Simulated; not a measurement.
# SnMo5O12: random occupations of a lattice

This session takes SnMo5O12 and sets out to place the elements on a lattice in several ways and compare the relaxed cells.

All numbers below are computed with an electronic-structure code (DFT r2SCAN, scalar-relativistic, plane waves, PAW).

### 1 Starting point

The cell holds 18 atoms (Mo5O12Sn): a = 5.533 Å, b = 5.533 Å, c = 7.221 Å, α = 71.87°, β = 71.87°, γ = 72.72°.

The sites of an ideal rutile lattice, at a guessed lattice constant, take 1 Sn, 5 Mo; 12 O (sublattices apart by semicolons), with a shake of 0.02 Å. Warren-Cowley parameters of the first shell (negative: unlike neighbours preferred): Mo-Sn -0.20. In a cell this small the draw can fall short of the order aimed at.

Its coordinates follow in the input file.

### 2 Relaxation without symmetry, coarse mesh

Cell and atoms move without symmetry, on a coarse mesh with loose thresholds.

Input file input.yaml:

```yaml
crystal:
  lattice:
    - [0.0, -4.63946209, 3.01565036]
    - [-4.63946209, 0.0, 3.01565036]
    - [-4.63946209, -4.63946209, -3.01565036]
  atoms:
    - { symbol: O, position: [0.2267139266, 0.2300777911, 0.4623519509] }
    - { symbol: O, position: [0.5673328192, 0.5690756805, 0.1313186809] }
    - { symbol: O, position: [0.8935146881, 0.9005703914, 0.7961798347] }
    - { symbol: O, position: [0.093406413, 0.1045581365, 0.2050315923] }
    - { symbol: O, position: [0.4288979998, 0.4386835587, 0.8694040481] }
    - { symbol: O, position: [0.7716851597, 0.7685101908, 0.5352960343] }
    - { symbol: O, position: [0.6370067824, 0.0349822392, 0.1612684458] }
    - { symbol: O, position: [0.9656036557, 0.3618017546, 0.8316244935] }
    - { symbol: O, position: [0.3045470769, 0.6950829657, 0.4963074773] }
    - { symbol: O, position: [0.0252586251, 0.6407077861, 0.1653511027] }
    - { symbol: O, position: [0.3668534985, 0.9730827493, 0.8338408635] }
    - { symbol: O, position: [0.6972280428, 0.3050588846, 0.4969826721] }
    - { symbol: Mo, position: [0.3321202517, 0.3342373569, 0.6700712873] }
    - { symbol: Mo, position: [0.6672893423, 0.6669685574, 0.3309730851] }
    - { symbol: Mo, position: [0.3439377523, 0.3189281949, 0.1701909531] }
    - { symbol: Mo, position: [0.6639913896, 0.6678608659, 0.8264448994] }
    - { symbol: Mo, position: [0.0032983681, 0.9961698809, 0.5034247719] }
    - { symbol: Sn, position: [0.0089490104, 0.9975414076, 0.9977452085] }
  symmetry: { detect: false }
basis:
  ecutwfc: 500
kpoints:
  mp_grid: { grid: [3, 3, 2], shift: [0.0, 0.0, 0.5] }
hamiltonian:
  xc: r2scan
scf:
  occupations: { method: gaussian, width: 0.1 }
  lower_state_search: "off"
output:
  forces: true
  stress: true
  eigenvalues: true
relax:
  adjacent_minimum: "off"
  f_tol: 0.04
  max_steps: 50
  cell: { stress_tol: 0.3 }
```

Run with:

```
dft run input.yaml --threads 4 --pin off --max-ram 9216MiB --backend cpu --events-out ev --progress --plain --runs-dir out
```

Log, cut to the lines that bear on the results:

```text
Warning: RAYON_NUM_THREADS=4 ignored (pool sized by the plan → 4); use --threads N
[...]
Pseudopotentials: kind: paw
Pseudopotential: O, paw, valence charge 6, recommended cutoff 500 eV (meta_gga), O.paw
Pseudopotential: Mo, paw, valence charge 14, recommended cutoff 500 eV (meta_gga), Mo.paw
Pseudopotential: Sn, paw, valence charge 14, recommended cutoff 500 eV (meta_gga), Sn.paw
Functional definition: r2SCAN
[...]
Crystal: 18 atoms, lattice volume = 194.732 Å³
Basis set: ecut = 500 eV, 4921 PW (Γ), exchange–correlation on 180×180×216 points (64 copies of the dense FFT grid, shifted against one another)
Bands: 96, of which v1, the nominal top of the filled ones, is band 78 counted from 1 (77 counted from 0)
Symmetry: 1 space group operations
k-points: 9 of 18 (time reversal used)
[...]
SCF iter   1: F=-37699.653450 eV  HF=-37700.687161 eV  |F-HF|=1.03e0  |Δ(HF+E_count)|=         —  Δρ=2.22e-2  dr2=1.57e0  dr2_τ=1.23e0  ethr=1.77e-3  ⟨swp⟩=5.7  Hψ=3273  notcnv=0  defer=8
[...]
relax step   1: F+E_penalty+E_count = -37700.78836598 eV  Δ(F+E_penalty+E_count) = +0.000e0 eV  max|allowed force component| = 2.335e0 eV/Å  Δτ_max = 0.0000 Å  P = +15.445 GPa  Ω = 194.732 Å³  (9 SCF iters, dr2 threshold 1.00e-7 eV, accepted)
[...]
relax step   3: F+E_penalty+E_count = -37703.81975956 eV  Δ(F+E_penalty+E_count) = -8.760e-1 eV  max|allowed force component| = 9.995e-1 eV/Å  Δτ_max = 0.1441 Å  P = -3.205 GPa  Ω = 204.470 Å³  energy of the carried Pulay correction = -6.717e-3 eV  (8 SCF iters, dr2 threshold 1.80e-6 eV, accepted)
[...]
relax step   5: F+E_penalty+E_count = -37704.18189974 eV  Δ(F+E_penalty+E_count) = -3.621e-1 eV  max|allowed force component| = 7.134e-1 eV/Å  Δτ_max = 0.0782 Å  P = -0.816 GPa  Ω = 202.601 Å³  energy of the carried Pulay correction = -5.453e-3 eV  (11 SCF iters, accepted)
[...]
relax step   7: F+E_penalty+E_count = -37704.24379352 eV  Δ(F+E_penalty+E_count) = -6.189e-2 eV  max|allowed force component| = 4.221e-1 eV/Å  Δτ_max = 0.0414 Å  P = -0.287 GPa  Ω = 202.552 Å³  energy of the carried Pulay correction = -5.420e-3 eV  (11 SCF iters, accepted)
[...]
relax step   8: F+E_penalty+E_count = -37704.25674250 eV  Δ(F+E_penalty+E_count) = -1.295e-2 eV  max|allowed force component| = 5.920e-2 eV/Å  Δτ_max = 0.0260 Å  P = -0.050 GPa  Ω = 202.535 Å³  energy of the carried Pulay correction = -5.409e-3 eV  (8 SCF iters, dr2 threshold 1.80e-6 eV, accepted)
[...]
relax step   9: F+E_penalty+E_count = -37704.25788707 eV  Δ(F+E_penalty+E_count) = -1.145e-3 eV  max|allowed force component| = 2.889e-2 eV/Å  Δτ_max = 0.0061 Å  P = +0.150 GPa  Ω = 202.380 Å³  energy of the carried Pulay correction = -5.304e-3 eV  (6 SCF iters, dr2 threshold 2.19e-7 eV, accepted)
[...]
```

### 3 More of the same log: elements placed on the rutile lattice with unlike neighbours

The log, continued:

```text
SCF iter   1: F=-37704.263262 eV  HF=-37704.261298 eV  |F-HF|=1.96e-3  |Δ(HF+E_count)|=         —  Δρ=4.72e-4  dr2=1.90e-5  dr2_τ=8.79e-5  ethr=9.33e-8  ⟨swp⟩=4.4  Hψ=6230  notcnv=0
preconditioner: auto → LDOS  [metal: Δε(μ)=0.021 eV  Ē_g=12.499 eV  σ=0.100 eV  W_gap=0.12  n_scr=64 (ndim 8)  ℏωp=28.1 eV  f_vac=0.044  D(μ)=9.99/eV (n_scr^D=96)  β→1.0]
SCF iter   2: F=-37704.263266 eV  HF=-37704.263266 eV  |F-HF|=1.62e-7  |Δ(HF+E_count)|=   1.97e-3  Δρ=2.38e-5  dr2=5.48e-7  dr2_τ=1.19e-7  ethr=1.22e-8  ⟨swp⟩=2.0  Hψ=1524  notcnv=0
SCF iter   3: F=-37704.262824 eV  HF=-37704.262824 eV  |F-HF|=8.62e-8  |Δ(HF+E_count)|=   4.41e-4  Δρ=9.56e-6  dr2=1.25e-7  dr2_τ=2.07e-8  ethr=3.52e-10  ⟨swp⟩=2.0  Hψ=1570  notcnv=0
SCF iter   4: F=-37704.262824 eV  HF=-37704.262824 eV  |F-HF|=3.33e-9  |Δ(HF+E_count)|=   3.25e-8  Δρ=1.78e-6  dr2=4.84e-9  dr2_τ=9.42e-10  ethr=4.15e-12  ⟨swp⟩=4.6  Hψ=3975  notcnv=0
SCF 10 converged in 4 iterations: F = -37704.262824 eV  dr2 = 4.84e-9
relax step  10: F+E_penalty+E_count = -37704.26282426 eV  Δ(F+E_penalty+E_count) = -4.937e-3 eV  max|allowed force component| = 2.898e-2 eV/Å  Δτ_max = 0.0000 Å  P = +0.152 GPa  Ω = 202.380 Å³  stress off target by 2.56e-1 GPa  SCF on the basis re-selected at this cell (its energy is not comparable with the rows above)  (4 SCF iters)
basis re-selected at this cell: Δ(F+E_penalty+E_count) = -4.937e-3 eV, ΔP = +0.002 GPa vs the last step (what re-selecting the basis moved, of the pressure what is left beyond the Pulay correction that the steps carried, after the strain that the cell walked since its last selection, with what the two solves' SCF thresholds leave and, on support functions, any second-order correction that the steps lacked; it is no measure of the basis error at this ecutwfc). The dense FFT grid was sized anew with the basis: this SCF ran on 45×45×60 points, the steps before it on 45×45×54, so part of this shift can come from that change (see relax.cell in the input reference). This SCF's stress stands 2.56e-1 GPa from its target on what of the cell is left free (relax.cell.stress_tol is 3.00e-1 GPa) and its largest allowed force component is 2.90e-2 eV/Å (relax.f_tol is 4.00e-2 eV/Å): within both
SCF converged after 4 iterations
Free energy (F): -37704.262824 eV
Harris-Foulkes:  -37704.262824 eV  (|F-HF|=3.33e-9)
Internal energy: -37704.212854 eV  (E = F + TS)
E sigma→0 (E₀):  -37704.237839 eV
Entropy (-TS):   -0.049970 eV (-2.776 meV/atom)
Fermi energy:    12.912449 eV
--- Per-component energies (eV) ---
  E_band       = -938.537262
  E_kinetic    = 4498.924757
  E_local      = -10259.812798  (includes V_loc(G=0)·N_el)
  E_nonlocal   = 1244.405708
  E_hartree    = 3793.957069
  E_xc         = -2139.318066
  E_vxc        = -2638.177906  (∫ρ·V_xc dr)
  E_paw        = -22173.157935  (= ΣΔE_a)
  E_vpaw       = -1541.379931  (= ΣTr[D̂ρ^β])
  E_aug_tail   = 0.012375  (compensation charges beyond the density's cutoff)
  E_vtau       = 169.575031  (kinetic-family band-sum trace: ∫τ·v_τ [+ j·A + Jᵃ·Aᵃ] dr)
  E_ewald      = -12668.469975
  E_core_change = -0.753989  (= ΣΔE_core)
  E_smearing   = -0.049970  (= −TS)
  E_closure    = 0.000000  (closes the sum)
  Σ components = -37704.262824   (vs F -37704.262824, Δ=0.00e0)
--- Forces (eV/Å), atoms counted from 1 ---
  atom   1  O     -0.01905251    -0.02897768    -0.02133422
  atom   2  O      0.00637081     0.00698383     0.01639290
  atom   3  O     -0.02438869    -0.02319765    -0.00197970
  atom   4  O      0.02256390     0.02353967     0.00415951
  atom   5  O     -0.00826442    -0.01188511    -0.00190221
  atom   6  O      0.01706450     0.02606411     0.01748418
  atom   7  O      0.00649099    -0.00985578     0.00272342
  atom   8  O      0.00996200    -0.00576694    -0.00961272
  atom   9  O     -0.00183542    -0.00471135     0.00959165
  atom  10  O     -0.01460037     0.01701122     0.00638641
  atom  11  O     -0.00132907     0.01242009    -0.00618252
  atom  12  O      0.00121515     0.00673605     0.00293317
  atom  13  Mo    -0.00076043     0.00554606     0.00995751
  atom  14  Mo    -0.01169450    -0.01463297    -0.01928068
  atom  15  Mo     0.01474932     0.00935660    -0.00235208
  atom  16  Mo    -0.01434214    -0.00924903     0.01589413
  atom  17  Mo     0.00322277    -0.00776980    -0.02137751
  atom  18  Sn     0.01462458     0.00838312    -0.00152392
  max |Σ_I F_I| component: 2.27e-5 eV/Å
--- Stress (GPa, compression-positive) ---
        0.090391      -0.034780       0.025658
       -0.034780       0.114582       0.007840
        0.025658       0.007840       0.251676
  P = ⅓ Tr σ = 0.1522 GPa (1.522 kbar)
--- Band table (eV; the first three rows and the last of 9) ---
  k-point 0: bands = ["-51.9557", "-51.8153", "-51.6366", "-51.5761", "-51.4035", "-25.6840", "-25.5737", "-25.4711", "-25.3860", "-25.2637", "-25.2454", "-25.1534", "-25.1112", "-25.0304", "-25.0080", "-24.9895", "-24.9094", "-24.7744", "-24.4342", "-24.2942", "-10.7445", "-10.6399", "-10.0164", "-10.0119", "-9.9395", "-9.0299", "-8.5001", "-8.1986", "-8.0782", "-8.0505", "-7.7816", "-7.6094", "-7.5662", "-7.3988", "-7.2996", "-6.6765", "-6.3964", "3.2024", "3.9566", "4.3860", "4.8112", "4.8125", "4.9185", "5.0404", "5.1502", "5.4422", "5.4501", "5.7967", "6.0219", "6.0534", "6.3670", "6.5052", "6.5550", "6.6189", "6.9412", "7.1306", "7.3505", "7.4655", "7.7594", "7.9424", "8.0550", "8.2248", "8.3147", "8.4973", "8.5859", "8.7618", "8.9589", "9.1795", "9.2323", "9.2981", "9.5494", "9.7098", "10.1115", "10.5864", "11.0186", "11.8726", "12.3765", "12.5288", "12.8830", "13.1656", "13.2828", "13.4746", "13.9801", "14.2155", "14.3306", "14.7300", "15.1186", "15.4444", "15.5458", "16.1377", "16.5807", "17.0144", "17.1734", "17.3202", "17.4678", "17.8293"]
  k-point 1: bands = ["-51.9559", "-51.8148", "-51.6368", "-51.5762", "-51.4035", "-25.6470", "-25.5838", "-25.4488", "-25.4346", "-25.2653", "-25.2427", "-25.1485", "-25.1086", "-25.0404", "-25.0278", "-24.9884", "-24.9046", "-24.7750", "-24.4208", "-24.2936", "-10.7728", "-10.6334", "-10.0162", "-10.0121", "-9.9393", "-8.8409", "-8.5430", "-8.2024", "-8.1228", "-7.9345", "-7.7070", "-7.6313", "-7.5929", "-7.5305", "-7.2912", "-6.6631", "-6.5826", "3.4123", "3.8705", "4.2798", "4.7488", "4.8346", "5.0266", "5.2965", "5.5019", "5.5336", "5.6399", "5.6861", "6.0813", "6.1976", "6.4828", "6.5446", "6.7041", "6.7321", "6.8926", "7.1933", "7.2654", "7.5644", "7.6768", "7.7344", "7.9779", "8.0178", "8.1270", "8.2612", "8.3027", "8.6467", "8.7865", "8.9404", "9.1519", "9.2431", "9.3088", "9.4882", "9.8309", "10.8332", "11.0160", "11.7207", "12.1878", "12.8954", "13.0305", "13.0976", "13.2933", "13.8313", "14.0569", "14.0957", "14.2737", "14.8637", "15.1474", "15.4450", "15.8327", "16.0877", "16.4961", "16.5955", "17.0197", "17.0668", "17.7060", "18.0581"]
  k-point 2: bands = ["-51.9554", "-51.8157", "-51.6364", "-51.5761", "-51.4035", "-25.7134", "-25.5838", "-25.4468", "-25.3440", "-25.2550", "-25.2453", "-25.1668", "-25.1074", "-25.0338", "-25.0271", "-24.9842", "-24.9062", "-24.7752", "-24.4473", "-24.2947", "-10.7756", "-10.6301", "-10.0162", "-10.0108", "-9.9393", "-8.7678", "-8.4404", "-8.2685", "-8.1859", "-8.0773", "-7.8436", "-7.6540", "-7.4672", "-7.4226", "-7.2609", "-6.6649", "-6.5865", "3.3362", "3.9048", "4.5328", "4.7692", "4.8846", "4.9593", "5.0615", "5.2214", "5.4137", "5.8098", "5.9120", "6.1338", "6.2757", "6.3005", "6.6754", "6.6821", "6.7267", "6.8295", "7.0623", "7.2869", "7.5111", "7.6770", "7.9165", "7.9379", "8.1189", "8.1774", "8.2654", "8.4573", "8.6884", "8.7549", "8.8245", "8.9895", "9.1881", "9.3273", "9.4510", "9.7993", "10.9410", "11.1351", "11.7350", "11.9777", "12.6612", "12.9163", "13.2805", "13.5965", "13.8021", "13.9654", "14.1748", "14.3237", "14.9353", "15.2068", "15.3564", "15.9476", "16.2025", "16.4004", "16.5618", "16.7926", "17.1853", "17.6366", "17.7911"]
  k-point 8: bands = ["-51.9557", "-51.8153", "-51.6366", "-51.5762", "-51.4035", "-25.6845", "-25.5843", "-25.4474", "-25.3861", "-25.2667", "-25.2446", "-25.1553", "-25.1080", "-25.0279", "-25.0264", "-24.9883", "-24.9090", "-24.7748", "-24.4336", "-24.2941", "-10.7730", "-10.6387", "-10.0166", "-10.0117", "-9.9391", "-8.7208", "-8.4998", "-8.1937", "-8.1834", "-8.0084", "-7.7187", "-7.6546", "-7.5625", "-7.5120", "-7.3266", "-6.6717", "-6.6137", "3.3883", "3.8860", "4.3208", "4.7299", "4.8797", "5.0596", "5.3339", "5.5635", "5.7606", "5.8471", "5.9916", "6.2617", "6.2972", "6.3340", "6.6117", "6.7226", "6.8185", "6.9394", "7.1255", "7.1918", "7.2856", "7.4215", "7.5921", "7.8559", "7.8869", "7.9910", "8.3381", "8.4596", "8.5623", "8.7254", "8.7741", "8.7963", "8.9754", "9.2838", "9.3020", "9.5224", "10.8409", "11.1557", "12.0939", "12.1619", "12.8335", "13.0778", "13.4113", "13.6636", "13.8654", "14.1156", "14.1828", "14.3948", "14.5844", "15.3554", "15.3896", "15.7215", "16.0751", "16.2486", "16.5650", "16.8579", "17.4028", "17.7440", "17.9396"]
--- Relaxed structure (9 steps of the walk, 7 accepted, 1 SCFs on fresh bases) ---
  F+E_penalty+E_count = -37704.26282426 eV   max|allowed force component| = 2.898e-2 eV/Å   (the final SCF, on the basis selected at the relaxed cell)
  cell:  # Å, volume = 202.3805 Å³
    - [-0.0072884015044782985, -4.84368364766419, 2.854964946867267]
    - [-4.846546749349715, -0.006991841347051576, 2.8554211932630813]
    - [-4.873828391934338, -4.871558410563667, -2.886636272074589]
  atoms:
    - { symbol: O, position: [0.2380315282474099, 0.23813652823461715, 0.46169629189518047] }
    - { symbol: O, position: [0.574350037798864, 0.5741042695421434, 0.15215390075185914] }
    - { symbol: O, position: [0.89246135309207, 0.8922392193939015, 0.799610411198453] }
    - { symbol: O, position: [0.10734213203665982, 0.10817053076795263, 0.19856487709506696] }
    - { symbol: O, position: [0.4252065691564193, 0.42620578519288543, 0.8461358079635917] }
    - { symbol: O, position: [0.7617063927224317, 0.7623334577627463, 0.5364442944694219] }
    - { symbol: O, position: [0.6223621241375414, 0.038132343088483095, 0.1770362637396404] }
    - { symbol: O, position: [0.9618174860245317, 0.37761607835766037, 0.8208981498753887] }
    - { symbol: O, position: [0.2769624167077005, 0.7226565095815589, 0.4989043603182718] }
    - { symbol: O, position: [0.03804300740278138, 0.6227930314315955, 0.177317834736793] }
    - { symbol: O, position: [0.3774441776887095, 0.9623384605955805, 0.8212229210697561] }
    - { symbol: O, position: [0.7226302930148638, 0.2776602744373933, 0.4993917341214894] }
    - { symbol: Mo, position: [0.35169517382475307, 0.3520405527836053, 0.6361639444841791] }
    - { symbol: Mo, position: [0.6480410522102886, 0.6484084349047816, 0.36192049965617745] }
    - { symbol: Mo, position: [0.354964686822565, 0.3554510441655888, 0.14114678302951872] }
    - { symbol: Mo, position: [0.6447431034717588, 0.6449687613807523, 0.8570153768402939] }
    - { symbol: Mo, position: [-7.797078964427717e-5, 1.000349597953151, 0.4990175699296596] }
    - { symbol: Sn, position: [-8.876136970145318e-5, 1.0002935125256045, 0.999166380225259] }
```

It took 2.5 min on 4 threads of Arm Neoverse V2, shared host; peak memory 1.2 GiB.

Step by step:

```tsv
step	energy from step 1 (eV/cell)	largest force component (eV/Å)	pressure (GPa)	volume (Å³)
1	0.0000	2.3349	15.45	194.73
2	-2.1554	2.1532	-1.40	204.70
3	-3.0314	0.9995	-3.21	204.47
4x	-2.9651	1.3465	-1.70	202.99
5	-3.3935	0.7134	-0.82	202.60
6x	-3.3157	1.9634	0.67	202.49
7	-3.4554	0.4221	-0.29	202.55
8	-3.4684	0.0592	-0.05	202.53
9	-3.4695	0.0289	0.15	202.38
10	-3.4745	0.0290	0.15	202.38
```

Step 1 is the start. Step 10 repeats the geometry before on a plane-wave basis chosen anew for that cell, so the energy can jump there without any move; the table keeps such jumps. 2 steps were tried and not accepted (4, 6; marked x where the table lists them).

| input's cell | before | after | change |
| --- | --- | --- | --- |
| a (Å) | 5.533 | 5.622 | +1.6 % |
| b (Å) | 5.533 | 5.625 | +1.7 % |
| c (Å) | 7.221 | 7.471 | +3.5 % |
| α (°) | 71.87 | 68.49 | -3.39° |
| β (°) | 71.87 | 68.51 | -3.37° |
| γ (°) | 72.72 | 74.93 | +2.21° |
| volume (Å³/atom) | 10.82 | 11.24 | +3.9 % |

The atom that moved most is Mo15, by 0.24 Å, apart from the change of the cell.

(Part 1 of 2 ends here.)
